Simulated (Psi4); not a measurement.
# GeH2ClO (SMILES [O][GeH2][Cl]): U-wB97X-V/def2-SVPD

Aim: the vertical ionisation energy of GeH2ClO at U-wB97X-V/def2-SVPD, from 2 runs. 

The results are computed with Psi4 1.11.

1 further run of the same task is left out (set aside as unsound or not needed).

## 1. The structure to begin with

GeH2ClO: 5 atoms, total charge 0, spin state doublet. SMILES: `[O][GeH2][Cl]`. Geometry: relaxed at PBE0-D4/def2-TZVP.

Bond lengths: O1–Ge2 1.781 Å, Ge2–Cl3 2.144 Å, Ge2–H4 1.531 Å, Ge2–H5 1.531 Å. Angles: O1–Ge2–Cl3 110.8°, O1–Ge2–H4 106.5°, O1–Ge2–H5 106.5°, Cl3–Ge2–H4 108.2°, Cl3–Ge2–H5 108.2°, H4–Ge2–H5 116.7°.

## 2. The energy at U-wB97X-V/def2-SVPD

Contents of job.py:

```python
import psi4

psi4.set_memory(2200000000)
psi4.set_num_threads(1)
psi4.core.set_output_file('output.dat', False)

m = psi4.geometry("""
0 2
O     -0.272400    -0.591800     1.625500
Ge     0.123700    -0.081200    -0.034500
Cl    -1.347100     1.290100    -0.778900
H      0.081000    -1.343800    -0.899000
H      1.464600     0.653000     0.045400
symmetry c1
""")

options = {'basis': 'def2-SVPD', 'reference': 'uks', 'puream': True, 'e_convergence': 1e-09, 'd_convergence': 1e-08, 'scf_type': 'pk', 'dft_radial_points': 99, 'dft_spherical_points': 590, 'maxiter': 100}
psi4.set_options(options)

result = psi4.energy('WB97X-V')
print(f'total energy {result:.8f} hartree = {result * 27.211386:.5f} eV')
```

On the command line:

```sh
$ python job.py
```

output.dat:

```text
[...]
  Running in c1 symmetry.
[...]
  Nuclear repulsion =  264.047620248749411
[...]
  Multiplicity = 2
[...]
  Nalpha       = 30
  Nbeta        = 29
[...]
    Number of basis functions: 104
[...]
   @UKS iter   1: -2611.40298154234551   -2.27003e+00   2.32036e-02 ADIIS/DIIS
[...]
   @UKS iter  16: -2612.86390599547394   -1.36424e-12   5.39540e-09 DIIS
[...]
   @S^2 Observed:                7.539957760E-01
[...]
    Orbital Energies [Eh]
    ---------------------
    Alpha Occupied:
       1A   -398.599088     2A   -101.507789     3A    -49.868477
       4A    -44.394379     5A    -44.394006     6A    -44.393321
       7A    -19.300365     8A     -9.569743     9A     -7.329852
      10A     -7.322989    11A     -7.322674    12A     -6.392618
      13A     -4.568916    14A     -4.567238    15A     -4.564177
      16A     -1.400768    17A     -1.396442    18A     -1.392954
      19A     -1.391497    20A     -1.391271    21A     -1.108577
      22A     -0.958085    23A     -0.691074    24A     -0.563782
      25A     -0.521504    26A     -0.519451    27A     -0.489277
      28A     -0.454831    29A     -0.437975    30A     -0.428669
    Alpha Virtual:
[...]
  @UKS Final Energy: -2612.86390599547394
   => Energetics <=
    Nuclear Repulsion Energy =            264.0476202487494106
    One-Electron Energy =               -4159.1344354113070949
    Two-Electron Energy =                1371.5381222551179690
    DFT Exchange-Correlation Energy =     -89.5598717167726193
    Empirical Dispersion Energy =           0.0000000000000000
    VV10 Nonlocal Energy =                  0.2446586287381282
    Total Energy =                      -2612.8639059954739423
[...]
 Multipole Moments:
 ------------------------------------------------------------------------------------
     Multipole            Electronic (a.u.)      Nuclear  (a.u.)        Total (a.u.)
 ------------------------------------------------------------------------------------
 L = 1.  Multiply by 2.5417464519 to convert [e a0] to [Debye]
 Dipole X            :          1.8922543           -1.1800896            0.7121647
 Dipole Y            :         -1.1066807            0.8482108           -0.2584699
 Dipole Z            :         -0.4330916           -0.0640067           -0.4970984
 Magnitude           :                                                    0.9061413
[...]
```

Standard output:

```text
total energy -2612.86390600 hartree = -71099.64831 eV
```

Wall time 2.3 min (1 thread of Intel Xeon Platinum 8259CL at 2.50GHz (Skylake/Cascade Lake), shared host); peak memory 0.93 GiB.

## 3. The singlet cation at the same level

Contents of input.in:

```
memory 2.2 GB

molecule m {
  1 1
  O     -0.272400    -0.591800     1.625500
  Ge     0.123700    -0.081200    -0.034500
  Cl    -1.347100     1.290100    -0.778900
  H      0.081000    -1.343800    -0.899000
  H      1.464600     0.653000     0.045400
  symmetry c1
}

set globals {
  basis                def2-SVPD
  reference            rks
  puream               true
  e_convergence        1e-09
  d_convergence        1e-08
  scf_type             pk
  dft_radial_points    99
  dft_spherical_points 590
}

energy_value, wavefunction = energy('wb97x-v', return_wfn=True)
print_variables()
```

On the command line:

```sh
$ psi4 -i input.in -o input.out -n 1
```

input.out:

```text
[...]
  Running in c1 symmetry.
[...]
  Nuclear repulsion =  264.047620248749411
[...]
  Multiplicity = 1
[...]
  Nalpha       = 29
  Nbeta        = 29
[...]
    Number of basis functions: 104
[...]
   @RKS iter   1: -2610.94241186161025   -1.80946e+00   2.32349e-02 DIIS/ADIIS
[...]
   @RKS iter  15: -2612.37880982031720   -5.45697e-12   4.96783e-09 DIIS
[...]
    Orbital Energies [Eh]
    ---------------------
    Doubly Occupied:
       1A   -398.859015     2A   -101.751116     3A    -50.128544
       4A    -44.654455     5A    -44.653785     6A    -44.653757
       7A    -19.607823     8A     -9.810775     9A     -7.570539
      10A     -7.565890    11A     -7.562465    12A     -6.651529
      13A     -4.826805    14A     -4.825739    15A     -4.824377
      16A     -1.659260    17A     -1.653722    18A     -1.652265
      19A     -1.650677    20A     -1.650200    21A     -1.356891
      22A     -1.187674    23A     -0.938012    24A     -0.776987
      25A     -0.768407    26A     -0.763868    27A     -0.702674
      28A     -0.661685    29A     -0.651310
[...]
  @RKS Final Energy: -2612.37880982031720
   => Energetics <=
    Nuclear Repulsion Energy =            264.0476202487494106
    One-Electron Energy =               -4144.0384706495087812
    Two-Electron Energy =                1356.7099446075108062
    DFT Exchange-Correlation Energy =     -89.3396207381457970
    Empirical Dispersion Energy =           0.0000000000000000
    VV10 Nonlocal Energy =                  0.2417167110769511
    Total Energy =                      -2612.3788098203172012
[...]
 Multipole Moments:
 ------------------------------------------------------------------------------------
     Multipole            Electronic (a.u.)      Nuclear  (a.u.)        Total (a.u.)
 ------------------------------------------------------------------------------------
 L = 1.  Multiply by 2.5417464519 to convert [e a0] to [Debye]
 Dipole X            :          2.2018118           -1.1800896            1.0217221
 Dipole Y            :         -1.3949728            0.8482108           -0.5467620
 Dipole Z            :         -0.2768409           -0.0640067           -0.3408476
 Magnitude           :                                                    1.2079081
[...]
```

Wall time 2 min (1 thread of Intel Xeon Platinum 8259CL at 2.50GHz (Skylake/Cascade Lake), shared host); peak memory 0.93 GiB.

## 4. Summary of results

At U-wB97X-V/def2-SVPD:

| quantity | value |
| --- | --- |
| doublet GeH2ClO: total energy | -2612.86391 Eh |
| doublet GeH2ClO: dipole moment | 2.30 D |
| doublet GeH2ClO: HOMO energy (highest over α and β) | -11.66 eV |
| doublet GeH2ClO: LUMO energy (lowest over α and β) | -2.56 eV |
| doublet GeH2ClO: ⟨S²⟩ | 0.754 |
| singlet cation: total energy | -2612.37881 Eh |
| singlet cation: HOMO energy | -17.72 eV |
| singlet cation: LUMO energy | -12.50 eV |
| singlet cation: HOMO–LUMO gap | 5.22 eV |
| vertical ionisation energy (to the singlet cation) | 13.200 eV |

**Reading.** Removing an electron at fixed nuclei costs 13.20 eV (304 kcal/mol). Only the singlet of the ionised species was computed; a triplet could lie lower.
